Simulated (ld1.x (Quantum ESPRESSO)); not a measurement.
# Pseudopotential generation for Mn: TM, PBEsol

Aim: build the potential from the settings below, then test how well it stands in for the atom: other configurations, scattering, ghost states and the plane-wave cutoff that it needs.

Program: ld1.x (Quantum ESPRESSO) 7.5. Reference atom: PBEsol, scalar-relativistic, spherical and spin-unpolarised. All values are calculated.

## Step 1: Starting point

Typed settings, in words:

| Property | Result |
| --- | --- |
| element | manganese (Mn, Z = 25) |
| type | norm-conserving Troullier–Martins (Kleinman–Bylander form) |
| frozen core | [Ne] |
| valence charge | 15 |
| reference configuration | 3s2 3p6 3d5 4s1 4p0 (charge +1) |
| partial waves | 3s (bound): rc 1.05 bohr; 3p (bound): rc 1.15 bohr; 3d (bound): rc 1.80 bohr |
| occupied shells without a wave | 4s |
| local potential | all-electron potential smoothed inside 1.10 bohr (lloc = -1) |
| core correction | Bessel-smoothed model core, default radius (core density twice the valence density) |

The nodes and maxima of the atom's own shells, from an earlier all-electron run, set the scale for the radii.

All-electron outer shells of the reference configuration (PBEsol, scalar-relativistic, ld1.x):

| shell | level (eV) | outermost node (bohr) | outermost maximum (bohr) |
| --- | --- | --- | --- |
| 2s | -751.22 | 0.08 | 0.23 |
| 2p | -637.89 | – | 0.19 |
| 3s | -93.87 | 0.34 | 0.74 |
| 3p | -62.72 | 0.31 | 0.75 |
| 3d | -14.93 | – | 0.76 |
| 4s | -11.88 | 1.05 | 2.38 |
| 4p | -7.16 | 1.15 | 2.95 |

## Step 2: Generating the potential

Contents of Mn.in:

```
 &input
   title='Mn', zed=25., rel=1, dft='PBESOL', iswitch=3,
   config='[Ar] 3d5 4s1 4p0',
   nld=3, rlderiv=1.95, eminld=-9.0, emaxld=5.0, deld=0.04
 /
 &inputp
   pseudotype=2, tm=.true., lloc=-1, rcloc=1.10,
   nlcc=.true., new_core_ps=.true.,
   file_pseudopw='Mn.UPF', file_wfcaegen='ae.wfc', file_wfcncgen='nc.wfc', file_beta='beta', file_chi='chi'
 /
3
3S  1  0   2.00   0.00  1.05  1.05  0.0
3P  2  1   6.00   0.00  1.15  1.15  0.0
3D  3  2   5.00   0.00  1.80  1.80  0.0
 &test
   configts(1)='3s2 3p6 3d5 4s1 4p0'
 /
```

Command:

```
ld1.x < Mn.in > Mn.out
```

What the program wrote to Mn.out (without the banner and most projector matrices):

```text
     Program LD1 v.7.5
     --------------------------- All-electron run ----------------------------

     Mn
     scalar relativistic calculation

     atomic number is 25.00
     dft =PBESOL   lsd =0 sic =0 latt =0  beta=0.20 tr2=1.0E-14
     Exchange-correlation= PBESOL
                           (   1   4  10   8   0   0   0)
     mesh =1187 r(mesh) = 100.09544 a.u. xmin = -7.00 dx = 0.01250
     1 Ry =  13.60569312 eV, c = 137.03599908

     n l     nl                  e(Ry)          e(Ha)          e(eV)
     1 0     1S 1( 2.00)      -472.6645      -236.3323     -6430.9285
     2 0     2S 1( 2.00)       -55.2135       -27.6067      -751.2177
     2 1     2P 1( 6.00)       -46.8837       -23.4418      -637.8852
     3 0     3S 1( 2.00)        -6.8996        -3.4498       -93.8741
     3 1     3P 1( 6.00)        -4.6102        -2.3051       -62.7251
     3 2     3D 1( 5.00)        -1.0976        -0.5488       -14.9340
     4 0     4S 1( 1.00)        -0.8730        -0.4365       -11.8775
     4 1     4P 1( 0.00)        -0.5259        -0.2629        -7.1546

     final scf error:  2.1E-15 reached in  28 iterations

     Etot =   -2313.711153 Ry,   -1156.855577 Ha,  -31479.643927 eV

     Ekin =    2338.999554 Ry,    1169.499777 Ha,   31823.710148 eV
     Encl =   -5511.629976 Ry,   -2755.814988 Ha,  -74989.546064 eV
     Eh   =     960.093897 Ry,     480.046949 Ha,   13062.742937 eV
     Exc  =    -101.174629 Ry,     -50.587314 Ha,   -1376.550949 eV

     normalization and overlap integrals

     s(1S/1S) =  1.000000  <r> =   0.0609  <r2> =    0.0050  r(max) =   0.0400
     s(2S/2S) =  1.000000  <r> =   0.2797  <r2> =    0.0924  r(max) =   0.2331
     s(2P/2P) =  1.000000  <r> =   0.2472  <r2> =    0.0752  r(max) =   0.1885
     s(3S/3S) =  1.000000  <r> =   0.8527  <r2> =    0.8396  r(max) =   0.7361
     s(3P/3P) =  1.000000  <r> =   0.9052  <r2> =    0.9669  r(max) =   0.7547
     s(3D/3D) =  1.000000  <r> =   1.1867  <r2> =    1.8597  r(max) =   0.7642
     s(4S/4S) =  1.000000  <r> =   2.7969  <r2> =    8.9410  r(max) =   2.3836
     s(4P/4P) =  1.000000  <r> =   3.5211  <r2> =   14.2841  r(max) =   2.9480

     ------------------------ End of All-electron run ------------------------

     --------------------- Generating NC pseudopotential ---------------------

      Generating local potential from pseudized AE potential:
      Matching radius rcloc =   1.1000

      Local pseudo, rcloc= 1.112 Estimated cut-off energy=    19.67 Ry

      Computing core charge for nlcc:

       r > 0.42 : true rho core
      Core charge pseudized with two Bessel functions
      Integrated core pseudo-charge :   7.87

      Wfc   3S  rcut= 1.058  Using Troullier-Martins method

      Wfc   3P  rcut= 1.140  Using Troullier-Martins method

      Wfc   3D  rcut= 1.788  Using Troullier-Martins method

     ------------------- End of pseudopotential generation -------------------

     [... the all-electron block is printed once more ...]


     Computing logarithmic derivative in   1.93943
     Computing logarithmic derivative in   1.93943
     Computing the partial wave expansion
     R is outside the sphere for l=    0 j= 0.00
     R is outside the sphere for l=    1 j= 0.00
     R is outside the sphere for l=    2 j= 0.00

     ---------------------- Testing the pseudopotential ----------------------

     Mn
     scalar relativistic calculation

     atomic number is 25.00   valence charge is 15.00
     dft =PBESOL   lsd =0 sic =0 latt =0  beta=0.20 tr2=1.0E-14
     mesh =1187 r(mesh) = 100.09544 xmin = -7.00 dx = 0.01250

     n l     nl             e AE (Ry)        e PS (Ry)    De AE-PS (Ry)
     1 0     3S   1( 2.00)       -6.89962       -6.89967        0.00005
     2 1     3P   1( 6.00)       -4.61021       -4.61025        0.00004
     3 2     3D   1( 5.00)       -1.09763       -1.09763        0.00000
     2 0     4S   1( 1.00)       -0.87298       -0.87876        0.00578  !
     3 1     4P   1( 0.00)       -0.52585       -0.52505       -0.00080

     eps = 2.7E-15  iter = 12

     Etot =   -2313.711153 Ry,   -1156.855577 Ha,  -31479.643927 eV
     Etotps =  -236.819696 Ry,    -118.409848 Ha,   -3222.096112 eV

     Ekin =      94.860234 Ry,      47.430117 Ha,    1290.639230 eV
     Encl =    -435.651314 Ry,    -217.825657 Ha,   -5927.338092 eV
     Ehrt =     162.691268 Ry,      81.345634 Ha,    2213.527472 eV
     Ecxc =     -56.018406 Ry,     -28.009203 Ha,    -762.169242 eV
     (Ecc =     -32.351132 Ry,     -16.175566 Ha,    -440.159572 eV)
     Epseu=      -2.701478 Ry,      -1.350739 Ha,     -36.755480 eV

     ---------------------- End of pseudopotential test ----------------------
```

Run time: 1.1 s. Hardware: 1 thread, shared host. (Generation and the later configuration tests together.)

All-electron and pseudo partial waves u(r) = r·R(r), from the program's wave files:

```
r (bohr)    3p AE   3p PS    3s AE   3s PS
   0.090  -0.4648  0.0426  -0.1070  0.1378
   0.180  -0.5555  0.1635  -0.6358  0.2811
   0.270  -0.2159  0.3435  -0.4170  0.4350
   0.360   0.2386  0.5540   0.1007  0.6024
   0.450   0.6327  0.7621   0.5955  0.7797
   0.540   0.9088  0.9373   0.9468  0.9520
   0.630   1.0665  1.0581   1.1412  1.0922
   0.720   1.1283  1.1158   1.2077  1.1703
   0.810   1.1212  1.1144   1.1851  1.1711
   0.900   1.0693  1.0673   1.1077  1.1055
   0.990   0.9913  0.9910   1.0013  1.0012
   1.080   0.9003  0.9003   0.8837  0.8837
   1.170   0.8054  0.8054   0.7661  0.7661
   1.260   0.7121  0.7121   0.6553  0.6553
   1.350   0.6240  0.6240   0.5546  0.5546
   1.440   0.5430  0.5430   0.4654  0.4654
   1.530   0.4697  0.4697   0.3880  0.3880
   1.620   0.4044  0.4044   0.3216  0.3216
   1.710   0.3469  0.3469   0.2655  0.2655
   1.800   0.2966  0.2966   0.2182  0.2182
   1.890   0.2530  0.2530   0.1788  0.1788
   1.980   0.2152  0.2152   0.1461  0.1461
   2.070   0.1827  0.1827   0.1191  0.1191
   2.160   0.1549  0.1549   0.0969  0.0969
   2.250   0.1311  0.1311   0.0787  0.0787
   2.340   0.1108  0.1108   0.0639  0.0639
```

## Step 3: Testing the new file in other configurations

Contents of Mn.test.in:

```
 &input
   title='Mn', zed=25., rel=1, dft='PBESOL', iswitch=2,
   config='[Ar] 3d5 4s1 4p0'
 /
 &test
   file_pseudo='Mn.UPF', nconf=8,
   configts(1)='3s2 3p6 3d5 4s1 4p0',
   configts(2)='3s2 3p6 3d5 4s2 4p0',
   configts(3)='3s2 3p6 3d5 4s0 4p0',
   configts(4)='3s2 3p6 3d4 4s0 4p0',
   configts(5)='3s1 3p6 3d5 4s2 4p0',
   configts(6)='3s2 3p5 3d5 4s2 4p0',
   configts(7)='3s2 3p6 3d6 4s0 4p0',
   configts(8)='3s2 3p6 3d5 4s0 4p2'
 /
```

Command:

```
ld1.x < Mn.test.in > Mn.test.out
```

Mn.test.out, the pseudopotential blocks:

```text
     ---------------------- Testing the pseudopotential ----------------------

     Mn
     scalar relativistic calculation

     atomic number is 25.00   valence charge is 15.00
     dft =PBESOL   lsd =0 sic =0 latt =0  beta=0.20 tr2=1.0E-14
     mesh =1187 r(mesh) = 100.09544 xmin = -7.00 dx = 0.01250

     n l     nl             e AE (Ry)        e PS (Ry)    De AE-PS (Ry)
     1 0     3S   1( 2.00)       -6.89962       -6.89967        0.00005
     2 1     3P   1( 6.00)       -4.61021       -4.61025        0.00004
     3 2     3D   1( 5.00)       -1.09763       -1.09763        0.00000
     2 0     4S   1( 1.00)       -0.87298       -0.87876        0.00578  !
     3 1     4P   1( 0.00)       -0.52585       -0.52505       -0.00080

     eps = 2.7E-15  iter = 12

     Etot =   -2313.711153 Ry,   -1156.855577 Ha,  -31479.643927 eV
     Etotps =  -236.819696 Ry,    -118.409848 Ha,   -3222.096112 eV

     Ekin =      94.860234 Ry,      47.430117 Ha,    1290.639230 eV
     Encl =    -435.651314 Ry,    -217.825657 Ha,   -5927.338092 eV
     Ehrt =     162.691268 Ry,      81.345634 Ha,    2213.527472 eV
     Ecxc =     -56.018406 Ry,     -28.009203 Ha,    -762.169242 eV
     (Ecc =     -32.351132 Ry,     -16.175566 Ha,    -440.159572 eV)
     Epseu=      -2.701478 Ry,      -1.350739 Ha,     -36.755480 eV

     ---------------------- End of pseudopotential test ----------------------

     ---------------------- Testing the pseudopotential ----------------------

     Mn
     [...]
     n l     nl             e AE (Ry)        e PS (Ry)    De AE-PS (Ry)
     1 0     3S   1( 2.00)       -6.29472       -6.28211       -0.01262  !
     2 1     3P   1( 6.00)       -4.00438       -3.99249       -0.01189  !
     3 2     3D   1( 5.00)       -0.49935       -0.48711       -0.01224  !
     2 0     4S   1( 2.00)       -0.37665       -0.36354       -0.01311  !
     3 1     4P   1( 0.00)       -0.09902       -0.08354       -0.01548  !

     eps = 6.8E-15  iter = 13

     Etot =   -2314.330920 Ry,   -1157.165460 Ha,  -31488.076280 eV
     Etotps =  -237.434491 Ry,    -118.717245 Ha,   -3230.460820 eV
     dEtot_ae =      -0.619766 Ry
     dEtot_ps =      -0.614795 Ry,   Delta E=      -0.004972 Ry

     [...]
     ---------------------- End of pseudopotential test ----------------------

     ---------------------- Testing the pseudopotential ----------------------

     Mn
     [...]
     n l     nl             e AE (Ry)        e PS (Ry)    De AE-PS (Ry)
     1 0     3S   1( 2.00)       -7.60106       -7.62015        0.01909  !
     2 1     3P   1( 6.00)       -5.31193       -5.32999        0.01807  !
     3 2     3D   1( 5.00)       -1.78459       -1.80370        0.01911  !
     2 0     4S   1( 0.00)       -1.41309       -1.45300        0.03991  !
     3 1     4P   1( 0.00)       -1.00490       -1.03928        0.03438  !

     eps = 4.2E-15  iter =  9

     Etot =   -2312.571083 Ry,   -1156.285542 Ha,  -31464.132484 eV
     Etotps =  -235.657381 Ry,    -117.828690 Ha,   -3206.282004 eV
     dEtot_ae =       1.140070 Ry
     dEtot_ps =       1.162315 Ry,   Delta E=      -0.022245 Ry

     [...]
     ---------------------- End of pseudopotential test ----------------------

     ---------------------- Testing the pseudopotential ----------------------

     Mn
     [...]
     n l     nl             e AE (Ry)        e PS (Ry)    De AE-PS (Ry)
     1 0     3S   1( 2.00)       -8.93365       -8.95176        0.01811  !
     2 1     3P   1( 6.00)       -6.62501       -6.64339        0.01838  !
     3 2     3D   1( 4.00)       -3.02539       -3.03441        0.00902  !
     2 0     4S   1( 0.00)       -2.19616       -2.25380        0.05764  !
     3 1     4P   1( 0.00)       -1.70098       -1.75054        0.04956  !

     eps = 1.5E-15  iter =  7

     Etot =   -2310.183860 Ry,   -1155.091930 Ha,  -31431.652658 eV
     Etotps =  -233.254121 Ry,    -116.627060 Ha,   -3173.583989 eV
     dEtot_ae =       3.527293 Ry
     dEtot_ps =       3.565575 Ry,   Delta E=      -0.038282 Ry

     [...]
     ---------------------- End of pseudopotential test ----------------------

     ---------------------- Testing the pseudopotential ----------------------

     Mn
     [...]
     n l     nl             e AE (Ry)        e PS (Ry)    De AE-PS (Ry)
     1 0     3S   1( 1.00)       -7.46339       -7.48852        0.02513  !
     2 1     3P   1( 6.00)       -5.15473       -5.17422        0.01949  !
     3 2     3D   1( 5.00)       -1.56745       -1.55790       -0.00955  !
     2 0     4S   1( 2.00)       -1.00836       -1.00629       -0.00207
     3 1     4P   1( 0.00)       -0.61710       -0.60468       -0.01242  !

     eps = 7.4E-15  iter = 11

     Etot =   -2307.475361 Ry,   -1153.737680 Ha,  -31394.801646 eV
     Etotps =  -230.571947 Ry,    -115.285974 Ha,   -3137.091154 eV
     dEtot_ae =       6.235793 Ry
     dEtot_ps =       6.247749 Ry,   Delta E=      -0.011956 Ry

     [...]
     ---------------------- End of pseudopotential test ----------------------

     ---------------------- Testing the pseudopotential ----------------------

     Mn
     [...]
     n l     nl             e AE (Ry)        e PS (Ry)    De AE-PS (Ry)
     1 0     3S   1( 2.00)       -7.44341       -7.46211        0.01870  !
     2 1     3P   1( 5.00)       -5.13606       -5.15024        0.01418  !
     3 2     3D   1( 5.00)       -1.55037       -1.54223       -0.00815  !
     2 0     4S   1( 2.00)       -1.00796       -1.00512       -0.00283
     3 1     4P   1( 0.00)       -0.61717       -0.60446       -0.01271  !

     eps = 3.5E-15  iter = 12

     Etot =   -2309.783441 Ry,   -1154.891721 Ha,  -31426.204685 eV
     Etotps =  -232.885035 Ry,    -116.442518 Ha,   -3168.562322 eV
     dEtot_ae =       3.927712 Ry
     dEtot_ps =       3.934661 Ry,   Delta E=      -0.006949 Ry

     [...]
     ---------------------- End of pseudopotential test ----------------------

     ---------------------- Testing the pseudopotential ----------------------

     Mn
     [...]
     n l     nl             e AE (Ry)        e PS (Ry)    De AE-PS (Ry)
     1 0     3S   1( 2.00)       -6.51830       -6.52668        0.00837  !
     2 1     3P   1( 6.00)       -4.24130       -4.24818        0.00688  !
     3 2     3D   1( 6.00)       -0.78486       -0.79563        0.01077  !
     2 0     4S   1( 0.00)       -0.75452       -0.77222        0.01770  !
     3 1     4P   1( 0.00)       -0.44116       -0.45419        0.01303  !

     eps = 7.9E-15  iter = 11

     Etot =   -2313.833008 Ry,   -1156.916504 Ha,  -31481.301851 eV
     Etotps =  -236.935435 Ry,    -118.467717 Ha,   -3223.670813 eV
     dEtot_ae =      -0.121855 Ry
     dEtot_ps =      -0.115738 Ry,   Delta E=      -0.006117 Ry

     [...]
     ---------------------- End of pseudopotential test ----------------------

     ---------------------- Testing the pseudopotential ----------------------

     Mn
     [...]
     n l     nl             e AE (Ry)        e PS (Ry)    De AE-PS (Ry)
     1 0     3S   1( 2.00)       -6.51956       -6.51933       -0.00022
     2 1     3P   1( 6.00)       -4.22956       -4.22919       -0.00037
     3 2     3D   1( 5.00)       -0.71372       -0.71318       -0.00055
     2 0     4S   1( 0.00)       -0.50676       -0.50339       -0.00336
     3 1     4P   1( 2.00)       -0.20071       -0.18640       -0.01430  !

     eps = 1.8E-15  iter = 12

     Etot =   -2313.745804 Ry,   -1156.872902 Ha,  -31480.115368 eV
     Etotps =  -236.835227 Ry,    -118.417614 Ha,   -3222.307421 eV
     dEtot_ae =      -0.034650 Ry
     dEtot_ps =      -0.015531 Ry,   Delta E=      -0.019119 Ry

     [...]
     ---------------------- End of pseudopotential test ----------------------
```

Energies count from the reference configuration 3s2 3p6 3d5 4s1 4p0; the error is all-electron less pseudo.

```tsv
valence configuration	charge	ΔE all-electron (eV)	error AE − PS (meV)
3s2 3p6 3d5 4s2 4p0	0	-8.432	-68
3s2 3p6 3d5 4s0 4p0	+2	15.511	-303
3s2 3p6 3d4 4s0 4p0	+3	47.991	-521
3s1 3p6 3d5 4s2 4p0	+1	84.842	-163
3s2 3p5 3d5 4s2 4p0	+1	53.439	-95
3s2 3p6 3d6 4s0 4p0	+1	-1.658	-83
3s2 3p6 3d5 4s0 4p2	0	-0.471	-260
```

## Step 4: Does it scatter like the atom?

Taken from the files of the generation run. The phase is arctan(r·u′/u) with u = r·R, unwrapped, with energies in Ry. A pole is an energy at which the radial function vanishes at the test radius. The pseudo phase is shifted by a multiple of π to meet the all-electron one at the reference energy. Levels narrower than the energy grid can be missing from the poles. The last column is the largest difference on the grid between −1 and +1 Ry.

| channel | radius (bohr) | reference (Ry) | poles AE | poles PS | window around the reference with phases within 0.05 rad (Ry) | largest difference near zero (rad) |
| --- | --- | --- | --- | --- | --- | --- |
| s | 1.94 | -6.90 | -6.78 | -6.78, 4.93 | below -0.1 | 0.055 |
| p | 1.94 | -4.61 | -4.40 | -4.40 | the whole range | 0.015 |
| d | 1.94 | -1.10 | -0.55 | -0.55 | below 1.6 | 0.020 |

Phases (rad) along the scan:

| E (Ry) | s AE | s PS | d AE | d PS |
| --- | --- | --- | --- | --- |
| -9.00 | 1.358 | 1.358 | 1.394 | 1.394 |
| -8.52 | 1.344 | 1.344 | 1.389 | 1.389 |
| -8.04 | 1.321 | 1.321 | 1.383 | 1.383 |
| -7.56 | 1.270 | 1.270 | 1.376 | 1.377 |
| -7.08 | 0.726 | 0.725 | 1.369 | 1.369 |
| -6.60 | -1.669 | -1.669 | 1.361 | 1.361 |
| -6.12 | -1.748 | -1.748 | 1.352 | 1.352 |
| -5.64 | -1.781 | -1.782 | 1.341 | 1.342 |
| -5.16 | -1.806 | -1.806 | 1.329 | 1.329 |
| -4.68 | -1.829 | -1.829 | 1.314 | 1.315 |
| -4.20 | -1.853 | -1.854 | 1.296 | 1.296 |
| -3.72 | -1.882 | -1.882 | 1.272 | 1.273 |
| -3.24 | -1.916 | -1.917 | 1.240 | 1.241 |
| -2.76 | -1.959 | -1.961 | 1.191 | 1.193 |
| -2.28 | -2.017 | -2.020 | 1.105 | 1.108 |
| -1.80 | -2.099 | -2.103 | 0.892 | 0.897 |
| -1.32 | -2.223 | -2.232 | -0.157 | -0.153 |
| -0.84 | -2.426 | -2.444 | -1.389 | -1.387 |
| -0.36 | -2.778 | -2.815 | -1.642 | -1.637 |
| 0.12 | -3.309 | -3.365 | -1.756 | -1.746 |
| 0.60 | -3.815 | -3.863 | -1.840 | -1.825 |
| 1.08 | -4.135 | -4.168 | -1.926 | -1.900 |
| 1.56 | -4.320 | -4.344 | -2.035 | -1.989 |
| 2.04 | -4.436 | -4.454 | -2.199 | -2.110 |
| 2.52 | -4.513 | -4.529 | -2.483 | -2.296 |
| 3.00 | -4.569 | -4.583 | -2.994 | -2.612 |
| 3.48 | -4.611 | -4.625 | -3.630 | -3.120 |
| 3.96 | -4.645 | -4.658 | -4.055 | -3.669 |
| 4.44 | -4.673 | -4.687 | -4.284 | -4.036 |
| 4.92 | -4.698 | -4.712 | -4.416 | -4.247 |

## Step 5: Cutoff and ghost test in a Bessel basis

This step uses the generator's waves and projectors in a separate script. Basis: spherical Bessel functions vanishing at 20 bohr, q² up to the cutoff; potential fixed at the reference.

All-electron valence levels (Ry): 3s -6.8996, 4s -0.8730, 3p -4.6102, 4p -0.5259, 3d -1.0976. The lowest levels of each channel (Ry) by cutoff; the last column sums, over occupied levels, occupation times the distance from the level at 400 Ry. A positive value at high cutoff is not a bound level.

```csv
cutoff (Ry),s #1,s #2,p #1,p #2,d #1,f #1,Σ f·Δε (mRy)
8,-6.2724,-0.7882,-2.2109,-0.3520,-0.2535,-0.0552,19961.9
15,-6.5773,-0.8527,-3.4574,-0.4423,-0.2908,-0.0553,11622.2
30,-6.6627,-0.8597,-4.4303,-0.5111,-0.5204,-0.0553,4458.9
45,-6.8222,-0.8716,-4.5957,-0.5239,-0.9279,-0.0553,1098.0
70,-6.8866,-0.8770,-4.6093,-0.5250,-1.0936,-0.0553,54.1
100,-6.8896,-0.8774,-4.6100,-0.5250,-1.0974,-0.0553,24.4
140,-6.8984,-0.8786,-4.6102,-0.5251,-1.0976,-0.0553,3.0
160,-6.8991,-0.8787,-4.6102,-0.5251,-1.0976,-0.0553,1.2
180,-6.8992,-0.8787,-4.6102,-0.5251,-1.0976,-0.0553,1.0
230,-6.8995,-0.8787,-4.6102,-0.5251,-1.0976,-0.0553,0.3
400,-6.8997,-0.8788,-4.6102,-0.5251,-1.0976,-0.0553,0.0
```

The sum stays within 10 mRy from 140 Ry and within 1 mRy from 180 Ry. The sum leaves out empty levels, which can need more. Ghost test: no level below the all-electron spectrum of its channel (s, p, d, f tested).

## Step 6: What came out

| quantity | value |
| --- | --- |
| cutoffs for 10 and 1 mRy, occupied levels | 140 Ry and 180 Ry |
| bound ghosts | none found |
| largest miss of a reference level | 79 meV (4s) |
| largest test error (AE − PS) | -521 meV, for 3s2 3p6 3d4 4s0 4p0 |
| largest phase difference near zero energy, channels read | 0.055 rad |

**Reading.** Already in the reference configuration the 4s level is off by 79 meV; it has no partial wave or projector of its own. By total energies transferability is poor: the largest error is 521 meV on 48.0 eV, for 3s2 3p6 3d4 4s0 4p0. That test lies far up in energy; among those under 40 eV, nearer to bonding, the largest error is 303 meV. By its cutoff, 140 Ry for the looser tolerance, it is very hard. The slowest occupied level is 3s: taken alone it needs 160 Ry to come within 1 mRy, against 110 Ry for 4s. It is free of bound ghosts as far as tested. Of the channels read, s scatters worst near zero energy, by up to 0.06 rad. These are tests on the free atom; a crystal test is still owed.
